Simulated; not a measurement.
**H on a two-dimensional sheet of BAs of the honeycomb type: a probe moved over the surface at fixed height**

How does the energy of H on a two-dimensional sheet of BAs of the honeycomb type (2 atoms of substrate and one adsorbate in a 1 × 1 cell) change over two coordinates at once? A grid of runs gives the map.

Computed with an electronic-structure code (DFT PBE+D3(BJ), scalar-relativistic, plane waves, PAW, unless a step's input says otherwise).

4 further runs of the same task are left out: 4 set aside as unsound or not needed.

## (1) Starting point

The structure is hexagonal, space group P-6m2 (No. 187). Conventional cell: a = 3.375 Å, b = 3.375 Å, c = 28.000 Å, α = 90.00°, β = 90.00°, γ = 120.00°. B (site symmetry -6m2) has 3 As at 1.95 Å as nearest neighbours. As (site symmetry -6m2) has 3 B at 1.95 Å as nearest neighbours.

Structure file:

```cif
data_structure
_symmetry_space_group_name_H-M 'P-6m2'
_symmetry_Int_Tables_number 187
_cell_length_a 3.3753
_cell_length_b 3.3753
_cell_length_c 28.0000
_cell_angle_alpha 90.000
_cell_angle_beta 90.000
_cell_angle_gamma 120.000
_cell_volume 276.25
loop_
_atom_site_label
_atom_site_type_symbol
_atom_site_symmetry_multiplicity
_atom_site_Wyckoff_symbol
_atom_site_fract_x
_atom_site_fract_y
_atom_site_fract_z
_atom_site_occupancy
B1 B 1 d 0.33333 0.66667 0.50000 1
As1 As 1 f 0.66667 0.33333 0.50000 1
```

This sheet was relaxed beforehand with the same method; its gap on the mesh is 0.75 eV.

## (2) Plan of the scan

Atoms count from 1 in the order of the input.

H is moved over the surface cell at a fixed height above a rigid substrate; the origin of the map has the adsorbate above B1; the height is held at 3.30 Å.

- position of H3 along the first surface vector, from above B1: 6 values from 0.000 to 0.833, periodic
- position of H3 along the second surface vector, from above B1: 6 values from 0.000 to 0.833, periodic

Nothing else is relaxed. Points are written as (first, second).

The two vectors of the plane (Å): (3.375, 0.000, 0.000); (-1.688, 2.923, 0.000).

Of the runs on the grid, 8 are shown in the steps below; the others differ only in the two coordinates.

## (3) Point (0/6, 0/6) of the map's two axes

The cell repeats along c, and a dipole correction in the vacuum removes the field between the copies.

input.yaml reads:

```yaml
crystal:
  lattice:
    - [3.3752581598, 0.0, 0.0]
    - [-1.6876290799, 2.9230593107, 0.0]
    - [0.0, 0.0, 17.3]
  atoms:
    - { symbol: B, position: [0.3333333333, 0.6666666667, 0.2312138728] }
    - { symbol: As, position: [0.6666666667, 0.3333333333, 0.2312138728] }
    - { symbol: H, position: [0.3333333333, 0.6666666667, 0.4219653179], spin: 1.0 }
basis:
  ecutwfc: 420
kpoints:
  mp_grid: { grid: [9, 9, 1] }
hamiltonian:
  xc: pbe
  dispersion: d3bj
scf:
  occupations: { method: gaussian, width: 0.05 }
output:
  forces: true
  eigenvalues: true
  populations: true
magnetization:
  spin_polarized: true
efield:
  axis: 3
  dipole_correction: true
  ramp_width: 0.04
```

On the command line:

```
> dft run input.yaml --threads 1 --pin off --max-ram 3072MiB --backend cpu --events-out ev --progress --plain --runs-dir out
```

Standard output, cut to the lines that bear on the results:

```text
Warning: RAYON_NUM_THREADS=1 ignored (pool sized by the plan → 1); use --threads N
[...]
Pseudopotentials: kind: paw
Pseudopotential: B, paw, valence charge 3, recommended cutoff 420 eV (normal), B.paw
Pseudopotential: As, paw, valence charge 15, recommended cutoff 420 eV (normal), As.paw
Pseudopotential: H, paw, valence charge 1, recommended cutoff 420 eV (normal), H.paw
Functional definition: PBE
[...]
Crystal: 3 atoms, lattice volume = 170.683 Å³
Basis set: ecut = 420 eV, 3393 PW (Γ), exchange–correlation on 48×48×240 points (8 copies of the dense FFT grid, shifted against one another)
Bands: 14, of which v1, the nominal top of the filled ones, is band 10 counted from 1 (9 counted from 0)
Symmetry: 6 space group operations
[...]
Work function:   Φ+ = 4.6458 eV   Φ− = 4.5472 eV
Levels:          The Fermi level and band energies are counted from a zero that moves with the ramp; work functions are not
[...]
--- Forces (eV/Å), atoms counted from 1 ---
  atom   1  B      0.00000000     0.00000000     0.01004616
  atom   2  As    -0.00000000    -0.00000000     0.01648324
  atom   3  H      0.00000000    -0.00000000    -0.02654366
[...]
--- Band table (eV; the first three rows and the last of 24) ---
  k-point 0 ↑: bands = ["-37.7974", "-37.7843", "-37.7843", "-37.7619", "-37.7619", "-16.1540", "-6.5031", "-5.4196", "-3.8193", "-3.8193", "1.5030", "1.7215", "2.2494", "2.5569"]
[...]
--- Löwdin populations: 3 sites ---
  site symbol       q [e]    m [muB]
     0      B      3.4950    -0.0087
     1     As     14.4276     0.0146
     2      H      0.9987     0.9915
  spilling = 0.004144 (of n_electrons = 19.000000)
```

It took 10 s on 1 thread of Arm Neoverse V2, shared host; peak memory 0.37 GiB.

Read from this run: gap on the mesh 0.70 eV (a mesh can miss band crossings, so it may be none); dipole along +c -0.005 e·Å per cell.

## (4) The run at (0/6, 2/6) of the map's two axes

input.yaml, as its differences from that of step 3:

```diff
@@ -8,3 +8,3 @@
     - { symbol: As, position: [0.6666666667, 0.3333333333, 0.2312138728] }
-    - { symbol: H, position: [0.3333333333, 0.6666666667, 0.4219653179], spin: 1.0 }
+    - { symbol: H, position: [0.3333333333, 1.0, 0.4219653179], spin: 1.0 }
 basis:
```

On the command line:

```
> dft run input.yaml --threads 1 --pin off --max-ram 3072MiB --backend cpu --events-out ev --progress --plain --runs-dir out
```

Standard output:

```text
[... 46 lines left out ...]
SCF 1 converged in 12 iterations: F = -5025.245770 eV  dr2 = 7.87e-9
this state was not tested for a lower state beside it, because the mixer in use, unlike msr1, does not test its closes by its own steps (another_mixer; see scf.mixing.algorithm and scf.lower_state_search)
SCF converged after 12 iterations
an eigenvalue changed by more than its tolerance at an iteration that met the thresholds in force, so the SCF went on 2 times, its first undamped step at iteration 11: the last check found none over its tolerance
Magnetization: 1.0000 μB (10.0000 up, 9.0000 down)
Absolute magnetization: 1.0058 μB (∫|ρ↑−ρ↓|, with the PAW one-centre terms)
Spin contamination: 0.0004 ħ² per cell (⟨S²⟩ above its minimum at these occupations)
Per-site moments (μB) at R_I (Å): [(0.0044030289761847734, 0.8038413103621159), (0.0024754362774889, 0.8038413103621159), (0.9152098629672027, 1.3922939909112426)]
Free energy (F): -5025.245770 eV
Harris-Foulkes:  -5025.245770 eV  (|F-HF|=2.84e-9)
Internal energy: -5025.245770 eV  (E = F + TS)
E sigma→0 (E₀):  -5025.245770 eV
Fermi energy:    -1.907391 eV
Dipole field:    D = -0.006018 V/Å  (p = -0.005677 e·Å, saw-weighted, corrected)
Work function:   Φ+ = 4.6225 eV   Φ− = 4.5185 eV
Levels:          The Fermi level and band energies are counted from a zero that moves with the ramp; work functions are not
--- Per-component energies (eV) ---
  E_band       = -449.667442
  E_kinetic    = 161.570688
  E_local      = -8785.104822  (includes V_loc(G=0)·N_el)
  E_nonlocal   = -656.288288
  E_hartree    = 4364.648278
  E_xc         = -117.790552
  E_vxc        = -125.605806  (∫ρ·V_xc dr)
  E_paw        = -1915.607460  (= ΣΔE_a)
  E_vpaw       = 226.636881  (= ΣTr[D̂ρ^β])
  E_aug_tail   = -0.000924  (compensation charges beyond the density's cutoff)
  E_efield     = 0.000017  (sawtooth field / dipole correction)
  E_vefield    = -0.168779  (∫n·V_field dr)
  E_ewald      = 1923.638134
  E_disp       = -0.310842  (pairwise vdW)
  E_smearing   = -0.000000  (= −TS)
  E_closure    = -0.000000  (closes the sum)
  Σ components = -5025.245770   (vs F -5025.245770, Δ=0.00e0)
--- Forces (eV/Å), atoms counted from 1 ---
  atom   1  B     -0.00016311    -0.00739119     0.00094433
  atom   2  As     0.00621638     0.00993348     0.02456013
  atom   3  H     -0.00605349    -0.00254175    -0.02556168
  max |Σ_I F_I| component: 5.72e-5 eV/Å
--- Band table (eV; the first three rows and the last of 82) ---
  k-point 0 ↑: bands = ["-37.8029", "-37.7896", "-37.7896", "-37.7674", "-37.7674", "-16.1558", "-6.5036", "-5.4220", "-3.8213", "-3.8212", "1.4971", "1.7230", "2.2473", "2.5553"]
  k-point 1 ↑: bands = ["-37.8022", "-37.7892", "-37.7878", "-37.7679", "-37.7675", "-15.9844", "-6.3251", "-5.2955", "-4.8686", "-4.1774", "1.6248", "1.8995", "2.4537", "3.1457"]
  k-point 2 ↑: bands = ["-37.8006", "-37.7877", "-37.7831", "-37.7694", "-37.7678", "-15.4821", "-6.8734", "-5.8167", "-4.9272", "-4.8804", "1.0974", "2.4889", "2.8506", "3.1219"]
  k-point 40 ↓: bands = ["-37.7967", "-37.7836", "-37.7755", "-37.7700", "-37.7671", "-14.1580", "-9.6271", "-6.3775", "-3.9322", "0.0695", "1.3421", "1.9629", "4.4630", "5.5939"]
--- Löwdin populations: 3 sites ---
  site symbol       q [e]    m [muB]
     0      B      3.4943     0.0041
     1     As     14.4270     0.0006
     2      H      0.9999     0.9925
  spilling = 0.004148 (of n_electrons = 19.000000)
```

It took 26 s on 1 thread of Arm Neoverse V2, shared host; peak memory 0.46 GiB.

From the log: gap on the mesh 0.72 eV; ionisation potential 4.98 eV (top face), 4.88 eV (bottom face); electron affinity 4.26 eV (top face), 4.16 eV (bottom face); dipole along +c -0.006 e·Å per cell.

## (5) Grid point (2/6, 4/6) of the map's two axes

input.yaml, as its differences from that of step 4:

```diff
@@ -8,3 +8,3 @@
     - { symbol: As, position: [0.6666666667, 0.3333333333, 0.2312138728] }
-    - { symbol: H, position: [0.3333333333, 1.0, 0.4219653179], spin: 1.0 }
+    - { symbol: H, position: [0.6666666667, 1.3333333333, 0.4219653179], spin: 1.0 }
 basis:
```

On the command line:

```
> dft run input.yaml --threads 1 --pin off --max-ram 3072MiB --backend cpu --events-out ev --progress --plain --runs-dir out
```

Standard output, cut to the lines that bear on the results:

```text
Warning: RAYON_NUM_THREADS=1 ignored (pool sized by the plan → 1); use --threads N
[...]
[... 5 set-up lines as earlier in the session ...]
[...]
Crystal: 3 atoms, lattice volume = 170.683 Å³
[...]
  atom   3  H      0.00000000     0.00000000    -0.01896857
[...]
--- Band table (eV; the first three rows and the last of 24) ---
  k-point 0 ↑: bands = ["-37.8252", "-37.8114", "-37.8114", "-37.7897", "-37.7897", "-16.1749", "-6.5264", "-5.4005", "-3.8405", "-3.8405", "1.4719", "1.7122", "2.2623", "2.5368"]
[...]
--- Löwdin populations: 3 sites ---
  site symbol       q [e]    m [muB]
     0      B      3.4930     0.0191
     1     As     14.4254    -0.0128
     2      H      1.0023     0.9908
  spilling = 0.004171 (of n_electrons = 19.000000)
```

Wall time 7.8 s (1 thread of Arm Neoverse V2, shared host); peak memory 0.37 GiB.

This gives gap on the mesh 0.61 eV (a mesh can miss band crossings, so it may be none); dipole along +c -0.008 e·Å per cell.

## (6) Point (4/6, 2/6) of the map's two axes

input.yaml, as its differences from that of step 5:

```diff
@@ -8,3 +8,3 @@
     - { symbol: As, position: [0.6666666667, 0.3333333333, 0.2312138728] }
-    - { symbol: H, position: [0.6666666667, 1.3333333333, 0.4219653179], spin: 1.0 }
+    - { symbol: H, position: [1.0, 1.0, 0.4219653179], spin: 1.0 }
 basis:
```

On the command line:

```
> dft run input.yaml --threads 1 --pin off --max-ram 3072MiB --backend cpu --events-out ev --progress --plain --runs-dir out
```

Standard output:

```text
Warning: RAYON_NUM_THREADS=1 ignored (pool sized by the plan → 1); use --threads N
Engine: dft, aarch64-unknown-linux-gnu
[... 5 set-up lines as earlier in the session ...]
  parameter kappa = 0.804
  parameter beta = 0.06672455060314922
  exchange = pbe_x(kappa = kappa, mu = beta*pi^2/3)
  correlation = pbe_c(beta = beta)
Crystal: 3 atoms, lattice volume = 170.683 Å³
Basis set: ecut = 420 eV, 3393 PW (Γ), exchange–correlation on 48×48×240 points (8 copies of the dense FFT grid, shifted against one another)
Bands: 14, of which v1, the nominal top of the filled ones, is band 10 counted from 1 (9 counted from 0)
[... 1 set-up line as earlier in the session ...]
k-points: 12 of 81 (time reversal used)
Non-local potential: B, projectors of the file, l = 0: 2, l = 1: 2, l = 2: 1
Non-local potential: As, projectors of the file, l = 0: 2, l = 1: 2, l = 2: 3, l = 3: 1
Non-local potential: H, projectors of the file, l = 0: 2, l = 1: 1
PAW form: soft (Blöchl's): semilocal exchange-correlation on the pseudo side does not see the compensation charge
PAW one-centre angular grid: B, 110 points (default); XC on 64 Gauss nodes
PAW one-centre angular grid: As, 590 points (default); XC on 64 Gauss nodes
PAW one-centre angular grid: H, 110 points (default); XC on 64 Gauss nodes
Starting moments: Σ|m| = 1 μB on 1 of 3 sites
Initial wavefunctions: pseudopotential atomic-orbital guess
Functional: x = pbe(κ = 0.804, μ = 0.2195149727645171), c = pbe(β = 0.06672455060314922)
SCF iter   1: F=—  HF=-5025.893089 eV  |F-HF|=—  |Δ(HF+E_count)|=         —  Δρ=1.63e-2 (↑1.63e-2 ↓1.57e-2)  dr2=2.35e0  dr2_m=9.03e-3  M=1.000 μB ∫|m|=1.001 μB  β_m=1.00  ethr=3.10e-3  p=-0.000 e·Å  D=-1.31e-6 V/Å  ΔV_dip=0.00 eV  dr2_dipole=4.11e-6  V_vac-E_F(+/−)=6.20/6.20 eV  ⟨swp⟩=6.0  Hψ=2100  notcnv=0
efield: sawtooth ramp at fractional position 0.8066 (placed from the atoms, in the widest stretch of the axis that holds none; the zero of the levels goes with the place), width 0.0400; the density the first Hamiltonian is built on has a dipole p = -0.000 e·Å; the dipole correction subtracts the counter field D = -1.31e-6 V/Å, which shifts the + side's vacuum level by +0.00 eV against the − side's; the planar-averaged density in the ramp window peaks in size at 1.5e-6 e/Å³
preconditioner: auto → none  [insulator: Δε(μ)=0.192 eV  Ē_g=10.140 eV  σ=0.050 eV  W_gap=0.99  n_scr=10 (ndim 8)  ℏωp=8.2 eV  f_vac=0.611  D(μ)=0.03/eV (n_scr^D=0)  ε∞_Penn≈1.6]
SCF iter   2: F=—  HF=-5025.328952 eV  |F-HF|=—  |Δ(HF+E_count)|=   5.64e-1  Δρ=7.75e-3 (↑7.75e-3 ↓7.33e-3)  dr2=3.21e-1  dr2_m=2.50e-3  M=1.000 μB ∫|m|=1.003 μB  β_m=1.00  ethr=3.10e-3  p=0.001 e·Å  D=8.85e-4 V/Å  ΔV_dip=-0.02 eV  dr2_dipole=3.12e-6  V_vac-E_F(+/−)=5.29/5.30 eV  ⟨swp⟩=3.1  Hψ=768  notcnv=0  defer=11  κ⁻¹=1.0e0(r=1)
SCF iter   3: F=—  HF=-5025.264211 eV  |F-HF|=—  |Δ(HF+E_count)|=   6.47e-2  Δρ=4.66e-3 (↑4.66e-3 ↓4.39e-3)  dr2=9.68e-2  dr2_m=9.49e-4  M=1.000 μB ∫|m|=1.003 μB  β_m=1.00  ethr=1.69e-3  p=-0.000 e·Å  D=-3.73e-5 V/Å  ΔV_dip=0.00 eV  dr2_dipole=4.80e-6  V_vac-E_F(+/−)=4.86/4.86 eV  ⟨swp⟩=2.3  Hψ=547  notcnv=0  defer=11  κ⁻¹=3.1e-2(r=2)
SCF iter   4: F=—  HF=-5025.250262 eV  |F-HF|=—  |Δ(HF+E_count)|=   1.39e-2  Δρ=9.51e-4 (↑9.51e-4 ↓9.19e-4)  dr2=4.49e-3  dr2_m=2.74e-5  M=1.000 μB ∫|m|=1.004 μB  β_m=1.00  ethr=5.09e-4  p=-0.002 e·Å  D=-2.37e-3 V/Å  ΔV_dip=0.04 eV  dr2_dipole=3.49e-6  V_vac-E_F(+/−)=4.49/4.44 eV  ⟨swp⟩=2.8  Hψ=658  notcnv=0  defer=11  κ⁻¹=2.5e-4(r=3)
SCF iter   5: F=—  HF=-5025.250478 eV  |F-HF|=—  |Δ(HF+E_count)|=   2.17e-4  Δρ=2.74e-4 (↑2.74e-4 ↓2.65e-4)  dr2=6.20e-4  dr2_m=4.03e-7  M=1.000 μB ∫|m|=1.004 μB  β_m=1.20  ethr=2.36e-5  p=-0.004 e·Å  D=-4.57e-3 V/Å  ΔV_dip=0.08 eV  dr2_dipole=3.92e-6  V_vac-E_F(+/−)=4.64/4.56 eV  ⟨swp⟩=2.2  Hψ=765  notcnv=0  defer=12
Mixer restart at iter 5: flushing history
spin-set hold released at iteration 5 (site moments contracting): the magnetisation degrees of freedom join the quasi-Newton model from the next iteration; the mixer history was flushed
SCF iter   6: F=—  HF=-5025.250599 eV  |F-HF|=—  |Δ(HF+E_count)|=   1.20e-4  Δρ=1.43e-4 (↑1.43e-4 ↓1.42e-4)  dr2=1.28e-4  dr2_m=4.42e-8  M=1.000 μB ∫|m|=1.004 μB  β_m=1.20  ethr=3.26e-6  p=-0.003 e·Å  D=-3.70e-3 V/Å  ΔV_dip=0.06 eV  dr2_dipole=8.87e-8  V_vac-E_F(+/−)=4.61/4.55 eV  ⟨swp⟩=2.9  Hψ=621  notcnv=0  defer=12  κ⁻¹=1.0e0(r=1)
density mixer auto → broyden: gapped, with few screened modes (density of states about μ 0.09 of a free-electron gas's, 10 screened modes)
SCF iter   7: F=—  HF=-5025.251098 eV  |F-HF|=—  |Δ(HF+E_count)|=   4.99e-4  Δρ=6.45e-5 (↑6.43e-5 ↓6.45e-5)  dr2=1.57e-5  dr2_m=6.90e-9  M=1.000 μB ∫|m|=1.004 μB  β_m=1.20  ethr=6.73e-7  p=-0.003 e·Å  D=-3.49e-3 V/Å  ΔV_dip=0.06 eV  dr2_dipole=5.48e-8  V_vac-E_F(+/−)=4.59/4.53 eV  ⟨swp⟩=2.0  Hψ=588  notcnv=0  defer=12  κ⁻¹=3.3e-2(r=2)
SCF iter   8: F=—  HF=-5025.251516 eV  |F-HF|=—  |Δ(HF+E_count)|=   4.18e-4  Δρ=3.23e-5 (↑3.22e-5 ↓3.23e-5)  dr2=3.85e-6  dr2_m=9.05e-9  M=1.000 μB ∫|m|=1.004 μB  β_m=1.20  ethr=8.26e-8  p=-0.003 e·Å  D=-3.32e-3 V/Å  ΔV_dip=0.06 eV  dr2_dipole=8.53e-8  V_vac-E_F(+/−)=4.59/4.53 eV  ⟨swp⟩=2.1  Hψ=471  notcnv=0  defer=12  κ⁻¹=1.4e-2(r=3)
SCF iter   9: F=—  HF=-5025.251879 eV  |F-HF|=—  |Δ(HF+E_count)|=   3.63e-4  Δρ=1.04e-5 (↑9.30e-6 ↓1.04e-5)  dr2=7.08e-7  dr2_m=3.40e-9  M=1.000 μB ∫|m|=1.004 μB  β_m=1.20  ethr=2.02e-8  p=-0.003 e·Å  D=-3.45e-3 V/Å  ΔV_dip=0.06 eV  dr2_dipole=7.93e-8  V_vac-E_F(+/−)=4.59/4.53 eV  ⟨swp⟩=2.8  Hψ=502  notcnv=0  defer=12  κ⁻¹=6.3e-4(r=4)
SCF iter  10: F=—  HF=-5025.251909 eV  |F-HF|=—  |Δ(HF+E_count)|=   2.95e-5  Δρ=4.27e-6 (↑4.27e-6 ↓3.88e-6)  dr2=1.26e-7  dr2_m=6.62e-10  M=1.000 μB ∫|m|=1.004 μB  β_m=1.20  ethr=3.73e-9  p=-0.003 e·Å  D=-3.68e-3 V/Å  ΔV_dip=0.06 eV  dr2_dipole=5.91e-10  V_vac-E_F(+/−)=4.59/4.53 eV  ⟨swp⟩=3.4  Hψ=626  notcnv=0  defer=12  κ⁻¹=2.4e-4(r=5)
iter 11 met the thresholds in force, and the SCF goes on: an eigenvalue changes by 6.03 meV, over its tolerance of 0.50 meV (output.eigenvalues, Limitations)
SCF iter  11: F=-5025.251910 eV  HF=-5025.251909 eV  |F-HF|=4.83e-7  |Δ(HF+E_count)|=   7.02e-7  Δρ=1.25e-6 (↑1.14e-6 ↓1.25e-6)  dr2=1.26e-8  dr2_m=2.96e-10  M=1.000 μB ∫|m|=1.004 μB  β_m=1.20  ethr=5.26e-10  p=-0.004 e·Å  D=-3.71e-3 V/Å  ΔV_dip=0.06 eV  dr2_dipole=1.42e-9  V_vac-E_F(+/−)=4.59/4.53 eV  ⟨swp⟩=8.5  Hψ=1791  notcnv=0  κ⁻¹=2.3e-5(r=6)
iter 12 met the thresholds in force, and the SCF goes on: an eigenvalue changes by 4.32 meV, over its tolerance of 0.50 meV (output.eigenvalues, Limitations)
SCF iter  12: F=-5025.251910 eV  HF=-5025.251910 eV  |F-HF|=2.67e-7  |Δ(HF+E_count)|=   2.36e-7  Δρ=7.13e-7 (↑6.68e-7 ↓7.13e-7)  dr2=2.89e-9  dr2_m=4.64e-11  M=1.000 μB ∫|m|=1.004 μB  β_m=1.00  ethr=6.65e-11  p=-0.004 e·Å  D=-3.73e-3 V/Å  ΔV_dip=0.06 eV  dr2_dipole=5.61e-11  V_vac-E_F(+/−)=4.60/4.53 eV  ⟨swp⟩=2.7  Hψ=1208  notcnv=0
Mixer restart at iter 12: flushing history
SCF iter  13: F=-5025.251910 eV  HF=-5025.251910 eV  |F-HF|=1.28e-9  |Δ(HF+E_count)|=   2.92e-7  Δρ=2.49e-7 (↑2.49e-7 ↓2.48e-7)  dr2=2.87e-9  dr2_m=4.61e-12  M=1.000 μB ∫|m|=1.004 μB  ethr=1.52e-11  p=-0.004 e·Å  D=-3.74e-3 V/Å  ΔV_dip=0.06 eV  dr2_dipole=6.88e-10  V_vac-E_F(+/−)=4.60/4.53 eV  ⟨swp⟩=2.4  Hψ=1219  notcnv=0
SCF 1 converged in 13 iterations: F = -5025.251910 eV  dr2 = 2.87e-9
this state was not tested for a lower state beside it, because the mixer in use, unlike msr1, does not test its closes by its own steps (another_mixer; see scf.mixing.algorithm and scf.lower_state_search)
SCF converged after 13 iterations
an eigenvalue changed by more than its tolerance at an iteration that met the thresholds in force, so the SCF went on 2 times, its first undamped step at iteration 12: the last check found none over its tolerance
Magnetization: 1.0000 μB (10.0000 up, 9.0000 down)
Absolute magnetization: 1.0038 μB (∫|ρ↑−ρ↓|, with the PAW one-centre terms)
Spin contamination: 0.0003 ħ² per cell (⟨S²⟩ above its minimum at these occupations)
Per-site moments (μB) at R_I (Å): [(0.0036861322999639833, 0.8038413104449085), (0.0019113061066723717, 0.8038413104449085), (0.9172108469957222, 1.3922939909133283)]
Free energy (F): -5025.251910 eV
Harris-Foulkes:  -5025.251910 eV  (|F-HF|=1.28e-9)
Internal energy: -5025.251910 eV  (E = F + TS)
E sigma→0 (E₀):  -5025.251910 eV
Fermi energy:    -1.903649 eV
Dipole field:    D = -0.003703 V/Å  (p = -0.003493 e·Å, saw-weighted, corrected)
Work function:   Φ+ = 4.5950 eV   Φ− = 4.5310 eV
Levels:          The Fermi level and band energies are counted from a zero that moves with the ramp; work functions are not
--- Per-component energies (eV) ---
  E_band       = -449.334012
  E_kinetic    = 161.542867
  E_local      = -8784.981614  (includes V_loc(G=0)·N_el)
  E_nonlocal   = -656.290107
  E_hartree    = 4364.730010
  E_xc         = -117.782793
  E_vxc        = -125.594424  (∫ρ·V_xc dr)
  E_paw        = -1915.606765  (= ΣΔE_a)
  E_vpaw       = 226.636667  (= ΣTr[D̂ρ^β])
  E_aug_tail   = -0.000929  (compensation charges beyond the density's cutoff)
  E_efield     = 0.000006  (sawtooth field / dipole correction)
  E_vefield    = -0.103868  (∫n·V_field dr)
  E_ewald      = 1923.448557
  E_disp       = -0.311143  (pairwise vdW)
  E_smearing   = -0.000000  (= −TS)
  E_closure    = -0.000000  (closes the sum)
  Σ components = -5025.251910   (vs F -5025.251910, Δ=0.00e0)
--- Forces (eV/Å), atoms counted from 1 ---
  atom   1  B      0.00000000     0.00000000     0.00521198
  atom   2  As     0.00000000    -0.00000000     0.03446066
  atom   3  H      0.00000000     0.00000000    -0.03970351
  max |Σ_I F_I| component: 3.09e-5 eV/Å
--- Band table (eV; the first three rows and the last of 24) ---
  k-point 0 ↑: bands = ["-37.7831", "-37.7699", "-37.7699", "-37.7476", "-37.7476", "-16.1348", "-6.4797", "-5.4455", "-3.8007", "-3.8007", "1.5179", "1.7369", "2.2313", "2.5753"]
  k-point 1 ↑: bands = ["-37.7824", "-37.7695", "-37.7681", "-37.7481", "-37.7477", "-15.9635", "-6.3010", "-5.3180", "-4.8492", "-4.1571", "1.6456", "1.9112", "2.4370", "3.1680"]
  k-point 2 ↑: bands = ["-37.7808", "-37.7681", "-37.7635", "-37.7496", "-37.7480", "-15.4611", "-6.8515", "-5.7939", "-4.9448", "-4.8665", "1.1176", "2.5019", "2.8951", "3.0868"]
  k-point 11 ↓: bands = ["-37.7741", "-37.7607", "-37.7572", "-37.7502", "-37.7493", "-13.2152", "-10.1735", "-8.2861", "-2.2763", "-1.5221", "3.0454", "4.3468", "4.7769", "6.4962"]
--- Löwdin populations: 3 sites ---
  site symbol       q [e]    m [muB]
     0      B      3.4952     0.0033
     1     As     14.4279    -0.0001
     2      H      0.9985     0.9942
  spilling = 0.004132 (of n_electrons = 19.000000)
```

Wall time 8.7 s (1 thread of Arm Neoverse V2, shared host); peak memory 0.37 GiB.

Read from this run: gap on the mesh 0.74 eV; ionisation potential 4.97 eV (top face), 4.90 eV (bottom face); electron affinity 4.22 eV (top face), 4.16 eV (bottom face).

(Part 1 of 3 ends here.)
